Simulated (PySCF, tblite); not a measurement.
**C₆H₁₀ClGeN: geometry, infrared bands and NMR shifts**

Wanted: the infrared bands and NMR shifts of C₆H₁₀ClGeN (`CC#C[C@@H]1C[CH2][Ge@@]1([NH2])[Cl]`), by calculation.

The runs use tblite 0.8.0 and PySCF 2.14.0, with density-fitted response routines of our own; the level of theory stands in each step. All values are computed, except where a source is named. Atoms count from 0, in the outputs and in this text.

## (1) The molecule as given

19 atoms, charge 0, multiplicity 1; geometry from: force field or distance geometry start.

Bonds of the start (Å): C0–C1 1.50, C1–C2 1.20, C2–C3 1.48, C3–C4 1.52, C4–C5 1.52, C5–Ge6 1.94, Ge6–N7 1.85, Ge6–Cl8 2.15, Ge6–C3 1.92, C0–H9 1.11, C0–H10 1.11, C0–H11 1.12, C3–H12 1.11, C4–H13 1.10, C4–H14 1.11, C5–H15 1.13, C5–H16 1.10, N7–H17 1.06, N7–H18 1.04.

## (2) Optimising the geometry with GFN2-xTB

What the job is given:

```
{"job": {"kind": "relax", "xc": "GFN2-xTB", "basis": "xTB"}, "charge": 0, "multiplicity": 1}
C      3.311000    -1.360800     0.494000
C      2.069800    -0.691700    -0.006500
C      1.083700    -0.146400    -0.414200
C     -0.114200     0.548700    -0.940300
C     -0.415800     1.850100    -0.210600
C     -1.847000     1.560400     0.198200
Ge    -1.710800    -0.310300    -0.309600
N     -1.598100    -1.362200     1.202400
Cl    -3.119400    -0.939800    -1.810800
H      3.457700    -2.314100    -0.057100
H      3.209400    -1.543200     1.580000
H      4.186200    -0.685200     0.324700
H     -0.039300     0.660800    -2.040200
H      0.322200     1.969700     0.602400
H     -0.325900     2.692200    -0.932700
H     -1.978900     1.642700     1.314000
H     -2.624900     2.119900    -0.348400
H     -2.553000    -1.328400     1.668100
H     -1.322300    -2.353200     1.019200
```

Command:

```console
> OMP_NUM_THREADS=1 python probes_run.py task.json out
```

One launch serves the whole session: the jobs run in the order shown.

**Question.** This job is followed by: GFN2-xTB harmonic vibrations, gas phase; GIAO PBE0/pcSseg-1 NMR shielding, non-relativistic, gas phase. Predict these results of the whole session: strongest single infrared mode (GFN2-xTB); zero-point energy (GFN2-xTB); ¹³C shifts against TMS (PBE0/pcSseg-1); ¹H shifts against TMS (PBE0/pcSseg-1, means over atoms taken as alike); ⁷³Ge shifts against GeMe4 (PBE0/pcSseg-1); ¹⁵N shifts against NH3 (PBE0/pcSseg-1); ³⁵Cl shifts against HCl (PBE0/pcSseg-1).

**Answer**, as computed:

| quantity | value |
| --- | --- |
| strongest single infrared mode (GFN2-xTB) | 495 cm⁻¹, 138 km/mol |
| zero-point energy (GFN2-xTB) | 89.2 kcal/mol |
| ¹³C shifts against TMS (PBE0/pcSseg-1) | 88.8, 85.6, 57.8, 44.6, 30.8, 5.3 ppm |
| ¹H shifts against TMS (PBE0/pcSseg-1, means over atoms taken as alike) | 3.88, 2.66, 2.37, 2.35, 2.02, 1.74, 1.04 ppm |
| ⁷³Ge shifts against GeMe4 (PBE0/pcSseg-1) | 110 ppm |
| ¹⁵N shifts against NH3 (PBE0/pcSseg-1) | 32.4 ppm |
| ³⁵Cl shifts against HCl (PBE0/pcSseg-1) | 53 ppm |

What this shows: Relaxing lowered the energy by 0.718 eV in 188 steps; the close pair that moved most is C3–Ge6, from 1.920 to 2.089 Å. The lowest mode is imaginary (32i cm⁻¹), so the xTB geometry is not a minimum. The strongest single mode, at 495 cm⁻¹, is carried by N7, C3, H18, H17. Unscaled tight-binding wavenumbers are off by several per cent, some by more. Its intensities can rank the bands wrongly. At PBE0/pcSseg-1: Shielding is most anisotropic at C2 (span 274 ppm, paramagnetic term -155 ppm). Spin-orbit coupling is left out, which matters for shieldings and couplings at and beside the heavy atoms.

Wall time with 19 atoms in the input: PBE0/pcSseg-1 NMR shielding in PySCF, 56 s, on one thread of Arm Neoverse V2. Time covers all that its run computed. The hosts were shared, so the times are rough.
